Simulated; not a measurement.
# CHFNSi (SMILES N#C[SiH]F): U-r2SCAN/aug-cc-pVDZ

Aim: the vertical doublet–quartet gap of CHFNSi at U-r2SCAN/aug-cc-pVDZ, from 2 runs. 

Program for the calculation: unnamed code.

75 further runs of the same task are left out: 75 set aside as unsound or not needed. Runs told in other sessions of the task aren't counted.

**1. The structure to begin with**

CHFNSi has 5 atoms, charge 0, and is taken as a doublet. SMILES: `N#C[SiH]F`. The coordinates come from a PBE0-D4/def2-TZVP relaxation.

Bond lengths: N1–C2 1.154 Å, C2–Si3 1.837 Å, Si3–F4 1.591 Å, Si3–H5 1.482 Å. Angles: N1–C2–Si3 173.9°, C2–Si3–F4 108.1°, C2–Si3–H5 109.3°, F4–Si3–H5 109.8°.

**2. A single-point energy at U-r2SCAN/aug-cc-pVDZ**

The input, job.yaml:

```yaml
crystal:
  periodic: [false, false, false]
  atoms:
    - {symbol: "N", position_ang: [1.347400, -1.164000, 1.391300]}
    - {symbol: C, position_ang: [0.713800, -0.590000, 0.616200]}
    - {symbol: Si, position_ang: [-0.146100, 0.297600, -0.743500]}
    - {symbol: F, position_ang: [-1.590300, -0.347100, -0.917700]}
    - {symbol: H, position_ang: [-0.274900, 1.730000, -0.387600]}
basis:
  gaussian: {orbitals: aug-cc-pVDZ}
magnetization: {spin_polarized: true, initial_magnetization: 1}
hamiltonian: {xc: {name: r2SCAN}}
accuracy: high
output: {orbitals: {seedname: orbitals}}
```

On the command line:

```console
$ dft run job.yaml --threads 1 --pin off --max-ram 2610MiB --events-out events.jsonl --progress --plain --runs-dir runs
```

Output:

```text
Warning: RAYON_NUM_THREADS=1 ignored (pool sized by the plan → 1); use --threads N
Functional definition: r2SCAN
  name "r2SCAN"
  parameter k0 = 0.174
  parameter k1 = 0.065
  parameter a1 = 4.9479
  exchange = r2scan_x(k0 = k0, k1 = k1, a1 = a1)
  correlation = r2scan_c
2034 factors; integrals over basis functions are off by at most 3.1e-9 eV
mean field evaluation 1: about -13125.6773 eV, gradient 4.2e1 eV
mean field evaluation 2: about -13045.4005 eV, gradient 1.1e2 eV
mean field evaluation 4: about -13132.6904 eV, gradient 2.1e1 eV
mean field evaluation 8: about -13134.5140 eV, gradient 3.7e-1 eV
mean field evaluation 16: about -13134.5165 eV, gradient 1.6e-3 eV
mean field -13134.51651689 eV, -482.6845791006 hartree, gradient 9.5e-8 eV, S^2 0.754213; 0 other end points of the search recorded, 0 dependent functions left out
reference -13134.51652671 eV, -482.6845794617 hartree; 19, 18 occupied and 86, 87 virtual orbitals, 2034 factors
Total energy: -13134.51652671 eV, -482.6845794617 hartree
```

Wall time 31 s (1 thread of Arm Neoverse V1, shared host); peak memory 0.46 GiB.

**3. The quartet**

The input, molecule.yaml:

```yaml
basis:
  gaussian:
    orbitals: aug-cc-pVDZ
crystal:
  periodic: [false, false, false]
  atoms:
    - {symbol: "N", position_ang: [1.347400, -1.164000, 1.391300]}
    - {symbol: C, position_ang: [0.713800, -0.590000, 0.616200]}
    - {symbol: Si, position_ang: [-0.146100, 0.297600, -0.743500]}
    - {symbol: F, position_ang: [-1.590300, -0.347100, -0.917700]}
    - {symbol: H, position_ang: [-0.274900, 1.730000, -0.387600]}
output: {orbitals: {seedname: orbitals}}
accuracy: high
hamiltonian:
  xc: r2scan
magnetization:
  spin_polarized: true
  initial_magnetization: 3
total_charge: 0
```

On the command line:

```console
$ dft run molecule.yaml --threads 1 --pin off --max-ram 2610MiB --events-out events.jsonl --progress --plain --runs-dir runs
```

Output (excerpt; [...] marks lines left out):

```text
Warning: RAYON_NUM_THREADS=1 ignored (pool sized by the plan → 1); use --threads N
[... 7 set-up lines as earlier in the session ...]
2034 factors; integrals over basis functions are off by at most 3.1e-9 eV
mean field evaluation 1: about -13108.2036 eV, gradient 5.5e1 eV
mean field evaluation 2: about -12828.3572 eV, gradient 1.4e2 eV
mean field evaluation 4: about -13117.1552 eV, gradient 4.7e1 eV
mean field evaluation 8: about -13128.7122 eV, gradient 2.5e0 eV
mean field evaluation 16: about -13128.8273 eV, gradient 8.4e-2 eV
mean field evaluation 32: about -13128.8293 eV, gradient 1.2e-4 eV
mean field evaluation 64: about -13128.7967 eV, gradient 2.4e0 eV
mean field -13128.82925652 eV, -482.4755761369 hartree, gradient 1.0e-7 eV, S^2 3.761334; 5 other end points of the search recorded, 0 dependent functions left out
reference -13128.82926725 eV, -482.4755765313 hartree; 20, 17 occupied and 85, 88 virtual orbitals, 2034 factors
Total energy: -13128.82926725 eV, -482.4755765313 hartree
```

Wall time 67 s (1 thread of Arm Neoverse V1, shared host); peak memory 0.46 GiB.

**4. Outcome**

Level: U-r2SCAN/aug-cc-pVDZ.

```
                                        quantity          value
                           doublet: total energy  -482.68458 Eh
     doublet: HOMO energy (highest over α and β)       -6.65 eV
      doublet: LUMO energy (lowest over α and β)       -4.14 eV
                                   doublet: ⟨S²⟩          0.754
                           quartet: total energy  -482.47558 Eh
     quartet: HOMO energy (highest over α and β)       -3.98 eV
                                   quartet: ⟨S²⟩          3.761
vertical energy of the quartet above the doublet       5.687 eV
```

**Reading.** At this shape the quartet lies 5.69 eV (131 kcal/mol) above the doublet.
